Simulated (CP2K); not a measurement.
# Two attempts at singlet C3H6FSe−

Wanted: energy and forces of singlet C3H6FSe−, GFN0-xTB.

The results are computed with CP2K 2026.2.

2 further runs of the same task are left out: 2 set aside as unsound or not needed.

## Step 1: The molecule

C3H6FSe−: 11 atoms, total charge -1, spin state singlet. SMILES of the parent species: `CC([Se])CF`. Geometry: a GFN2-xTB relaxation, a rough one for these elements and not checked as a minimum. This is one conformer, not always the lowest. That shape belongs to the parent species and isn't relaxed for this state.

Bond lengths: C1–C2 1.518 Å, C2–Se3 1.990 Å, C2–C4 1.518 Å, C4–F5 1.370 Å, C1–H6 1.088 Å, C1–H7 1.089 Å, C1–H8 1.089 Å, C2–H9 1.094 Å, C4–H10 1.096 Å, C4–H11 1.095 Å. Some angles: C1–C2–Se3 110.7°, C1–C2–C4 111.4°, Se3–C2–C4 109.4°, C2–C4–F5 110.3°, C1–C2–H9 110.8°, Se3–C2–H9 105.2°, C4–C2–H9 109.1°, C2–C1–H6 110.4°, C2–C1–H7 110.6°, C2–C1–H8 110.1°.

## Step 2: Try one

Input file gas.inp:

```
&GLOBAL
 PROJECT gas
 RUN_TYPE ENERGY_FORCE
 PRINT_LEVEL MEDIUM
&END GLOBAL

&FORCE_EVAL
 METHOD Quickstep
 &DFT
  &QS
   METHOD XTB
   EPS_DEFAULT 1.0E-10
   &XTB
    GFN_TYPE 0
    CHECK_ATOMIC_CHARGES F
   &END XTB
  &END QS
  &POISSON
   PERIODIC NONE
   POISSON_SOLVER ANALYTIC
  &END POISSON
  &SCF
   SCF_GUESS ATOMIC
   EPS_SCF 1.0E-06
   MAX_SCF 150
   ADDED_MOS 4
   &DIAGONALIZATION
    ALGORITHM STANDARD
   &END DIAGONALIZATION
   &MIXING
    METHOD DIRECT_P_MIXING
    ALPHA 0.4
   &END MIXING
   &SMEAR ON
    METHOD FERMI_DIRAC
    ELECTRONIC_TEMPERATURE [K] 300
   &END SMEAR
  &END SCF
  &PRINT
   &MOMENTS
    PERIODIC F
    REFERENCE COM
    MAX_MOMENT 1
   &END MOMENTS
   &MO ON
    ENERGIES T
    OCCUPATION_NUMBERS T
    NDIGITS 6
    &EACH
     QS_SCF 0
    &END EACH
    ADD_LAST NUMERIC
   &END MO
   &HIRSHFELD OFF
   &END HIRSHFELD
  &END PRINT
 &END DFT
 &SUBSYS
  &CELL
   ABC 11.4 10.8 11.5
   PERIODIC NONE
  &END CELL
  &COORD
   C     -0.914180     0.085840     0.949790
   C      0.101160     0.540240    -0.083780
   Se     1.641120     1.446410     0.792800
   C      0.607330    -0.625940    -0.913890
   F      1.462250    -0.180530    -1.887830
   H     -1.254720     0.931720     1.542940
   H     -0.474650    -0.651540     1.619120
   H     -1.776320    -0.361780     0.456800
   H     -0.333160     1.291190    -0.749810
   H     -0.222110    -1.130510    -1.423490
   H      1.163280    -1.345110    -0.302640
  &END COORD
  &TOPOLOGY
   &CENTER_COORDINATES
   &END CENTER_COORDINATES
  &END TOPOLOGY
 &END SUBSYS
 &PRINT
  &FORCES ON
  &END FORCES
 &END PRINT
&END FORCE_EVAL
```

Launch:

```console
$ OMP_NUM_THREADS=1 cp2k.psmp gas.inp > gas.out
```

The program printed:

```text
CP2K| version string:                                       CP2K version 2026.2
[...]
 GLOBAL| Method name                                                        CP2K
[...]
 GLOBAL| Run type                                                   ENERGY_FORCE
[...]
                             - Atoms:                                         11
[...]
                             - Spherical basis functions:                     37
[...]
 Number of electrons:                                                         31
[...]
  Fermi energy:                                                -0.40275155299701
[...]
 TB_DIPOLE| Moment [Debye]         -2.69963923      -1.63732358       0.38926823
 TB_DIPOLE| Derivative [a.u.]       0.00000000       0.00000000       0.00000000
[...]
 ENERGY| Total FORCE_EVAL ( QS ) energy [hartree]            -16.755579862069293
 FORCES| Atomic forces [hartree/bohr]
 FORCES|   Atom     x               y               z               |f|
 FORCES|      1  1.39478278E-03  5.26439265E-04 -1.71781043E-03   2.27451753E-03
 FORCES|      2  5.33292348E-03  1.70148050E-03 -3.19780903E-03   6.44678923E-03
 FORCES|      3 -3.08997642E-03 -2.22467418E-03 -2.12513665E-03   4.36042833E-03
 FORCES|      4  4.58070043E-04 -1.12844787E-03 -7.64238792E-04   1.43780517E-03
 FORCES|      5 -4.74010580E-03  2.56849577E-04  5.98564612E-03   7.63953756E-03
 FORCES|      6 -4.70025621E-04  1.06831850E-03 -2.48380498E-05   1.16740971E-03
 FORCES|      7  1.35988864E-03 -1.14439751E-03 -4.37557087E-04   1.83040951E-03
 FORCES|      8  3.40156334E-04 -1.50051404E-04 -1.63547748E-03   1.67720253E-03
 FORCES|      9 -1.55959359E-04 -3.80965224E-03  2.53394263E-03   4.57806059E-03
 FORCES|     10  1.42831970E-03  2.76955935E-03  1.96363992E-03   3.68326457E-03
 FORCES|     11 -1.85807379E-03  2.13457602E-03 -5.80361152E-04   2.88888769E-03
 FORCES| Sum     4.00721123E-16 -4.55364912E-17 -1.98517418E-16
 FORCES| Total atomic force                                       4.49511018E-16
[...]
```

It took 0.2 s on 1 thread of Arm Neoverse V2, shared host.

## Step 3: Reading the log

It ran to the end. The result can't be trusted all the same.

What is wrong: the electron count doesn't fit the spin or reference typed: an even count needs an odd multiplicity, an odd count an even one. 

## Step 4: The mended input

Input file molecule.inp:

```
&GLOBAL
    PROJECT molecule
    RUN_TYPE ENERGY_FORCE
    PRINT_LEVEL MEDIUM
&END

&FORCE_EVAL
    METHOD Quickstep
    &DFT
        CHARGE -1
        &QS
            METHOD XTB
            EPS_DEFAULT 1.0E-10
            &XTB
                GFN_TYPE 0
                CHECK_ATOMIC_CHARGES F
            &END
        &END
        ! no periodic images
        &POISSON
            PERIODIC NONE
            POISSON_SOLVER ANALYTIC
        &END
        &SCF
            SCF_GUESS ATOMIC
            EPS_SCF 1.0E-06
            MAX_SCF 150
            ADDED_MOS 4
            &DIAGONALIZATION
                ALGORITHM STANDARD
            &END
            &MIXING
                METHOD DIRECT_P_MIXING
                ALPHA 0.4
            &END
            &SMEAR ON
                METHOD FERMI_DIRAC
                ELECTRONIC_TEMPERATURE [K] 300
            &END
        &END
        &PRINT
            &MOMENTS
                PERIODIC F
                REFERENCE COM
                MAX_MOMENT 1
            &END
            &MO ON
                ENERGIES T
                OCCUPATION_NUMBERS T
                NDIGITS 6
                &EACH
                    QS_SCF 0
                &END
                ADD_LAST NUMERIC
            &END
            &HIRSHFELD OFF
            &END
        &END
    &END
    &SUBSYS
        &CELL
            ABC 11.4 10.8 11.5
            PERIODIC NONE
        &END
        &COORD
            C     -0.914180     0.085840     0.949790
            C      0.101160     0.540240    -0.083780
            Se     1.641120     1.446410     0.792800
            C      0.607330    -0.625940    -0.913890
            F      1.462250    -0.180530    -1.887830
            H     -1.254720     0.931720     1.542940
            H     -0.474650    -0.651540     1.619120
            H     -1.776320    -0.361780     0.456800
            H     -0.333160     1.291190    -0.749810
            H     -0.222110    -1.130510    -1.423490
            H      1.163280    -1.345110    -0.302640
        &END
        &TOPOLOGY
            &CENTER_COORDINATES
            &END
        &END
    &END
    ! extra output
    &PRINT
        &FORCES ON
        &END
    &END
&END
```

Launch:

```console
$ OMP_NUM_THREADS=1 cp2k.psmp molecule.inp > molecule.out
```

The program printed:

```text
CP2K| version string:                                       CP2K version 2026.2
[...]
 GLOBAL| Method name                                                        CP2K
[...]
 GLOBAL| Run type                                                   ENERGY_FORCE
[...]
                             - Atoms:                                         11
[...]
                             - Spherical basis functions:                     37
[...]
 Number of electrons:                                                         32
[...]
  Fermi energy:                                                -0.27088911278958
[...]
 TB_DIPOLE| Moment [Debye]         -4.81788315      -4.35078298      -2.00691687
 TB_DIPOLE| Derivative [a.u.]       0.00000000       0.00000000       0.00000000
[...]
 ENERGY| Total FORCE_EVAL ( QS ) energy [hartree]            -18.245589664202829
 FORCES| Atomic forces [hartree/bohr]
 FORCES|   Atom     x               y               z               |f|
 FORCES|      1  3.37839838E-04  3.87007837E-04 -2.47058338E-03   2.52342883E-03
 FORCES|      2 -6.32890543E-04 -2.83455148E-03 -8.10310934E-03   8.60788090E-03
 FORCES|      3  1.13403939E-02  7.77104933E-03  6.41222085E-03   1.51693875E-02
 FORCES|      4 -4.16900939E-03 -2.12649736E-03  7.70875498E-04   4.74308753E-03
 FORCES|      5 -3.77778480E-04  1.46954674E-03  7.51674471E-04   1.69330999E-03
 FORCES|      6 -2.35281787E-03  3.50291884E-03  2.25043420E-03   4.78232647E-03
 FORCES|      7  2.00982297E-03 -3.51979371E-03  1.69102113E-03   4.39179788E-03
 FORCES|      8 -2.91633429E-03 -1.73376630E-03 -2.42863157E-03   4.17243365E-03
 FORCES|      9 -2.44558573E-03 -3.42349087E-03  8.19936605E-04   4.28642921E-03
 FORCES|     10  1.50902012E-05  5.93410319E-04  4.59197629E-05   5.95375634E-04
 FORCES|     11 -8.08730589E-04 -8.58333509E-05  2.60241772E-04   8.53895960E-04
 FORCES| Sum     3.97902197E-17  1.11320458E-16 -1.65286621E-16
 FORCES| Total atomic force                                       2.03212138E-16
[...]
```

Wall time 0.2 s (1 thread of Arm Neoverse V2, shared host).

## Step 5: What came out

Level: GFN0-xTB.

```
                quantity         value
            total energy  -18.24559 Eh
             HOMO energy     -10.76 eV
             LUMO energy      -6.49 eV
           HOMO–LUMO gap       4.27 eV
       dispersion energy  -8.94 kJ/mol
largest force on an atom    0.780 eV/Å
```
